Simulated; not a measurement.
I need a ladder of methods at one geometry of C₂H₆BP, SMILES C#C[BH2-][PH3+]. Use the program's Python interface. Level of theory (for the species named): MP2, def2-SVP basis, multiplicity 1. The script varies method: mp2, ccsd, ccsd_t.

The script reads `c2h6bp.xyz`:
```text
10

C     2.38420   -0.41400    0.24710
C     1.31180    0.13430    0.20030
B    -0.06170    0.83680    0.14040
P    -1.40550   -0.43380   -0.26610
H     3.32570   -0.89550    0.28820
H    -0.29700    1.33900    1.19440
H    -0.04170    1.67640   -0.70410
H    -2.65590    0.21020   -0.31990
H    -1.12900   -1.02720   -1.51240
H    -1.43090   -1.42610    0.73210
```

The script, `methods_c2h6bp.py`:
```python
"""One geometry of C2H6BP, method by method."""

import dft as az

system = az.Crystal.molecule_from_extxyz("c2h6bp.xyz")

calculation = system.calculation().basis(gaussian="def2-SVP")

methods = ["mp2", "ccsd", "ccsd_t"]
reports = [calculation.correlation(m).run(threads=1).report for m in methods]
print(f"Hartree-Fock reference {reports[0]['reference_energy_ev'] / 27.211386246:.6f} Ha")
best = reports[-1]["free_energy_ev"] - reports[-1]["reference_energy_ev"]
for method, each in zip(methods, reports):
    gained = each["free_energy_ev"] - each["reference_energy_ev"]
    print(f"{method:8s} total {each['free_energy_ev'] / 27.211386246:.6f} Ha  correlation {gained:9.4f} eV  ({100 * gained / best:.1f} % of the last)")
```

```console
$ python methods_c2h6bp.py
Hartree-Fock reference -444.374969 Ha
mp2      total -444.858675 Ha  correlation  -13.1623 eV  (87.4 % of the last)
ccsd     total -444.908325 Ha  correlation  -14.5134 eV  (96.4 % of the last)
ccsd_t   total -444.928094 Ha  correlation  -15.0513 eV  (100.0 % of the last)
```

Total energies depend on the basis set; only differences at equal settings carry meaning. The geometry is a force-field or estimated start, not a minimum of this method, and the basis set is short of its limit. A lower total doesn't mark the better method: functionals have no common bound, and MP2 and coupled cluster aren't variational. Inner cores stay frozen, so this is valence correlation. Timing: 11 s on 1 thread of Arm Neoverse V2 (shared host), peak memory 0.37 GiB.
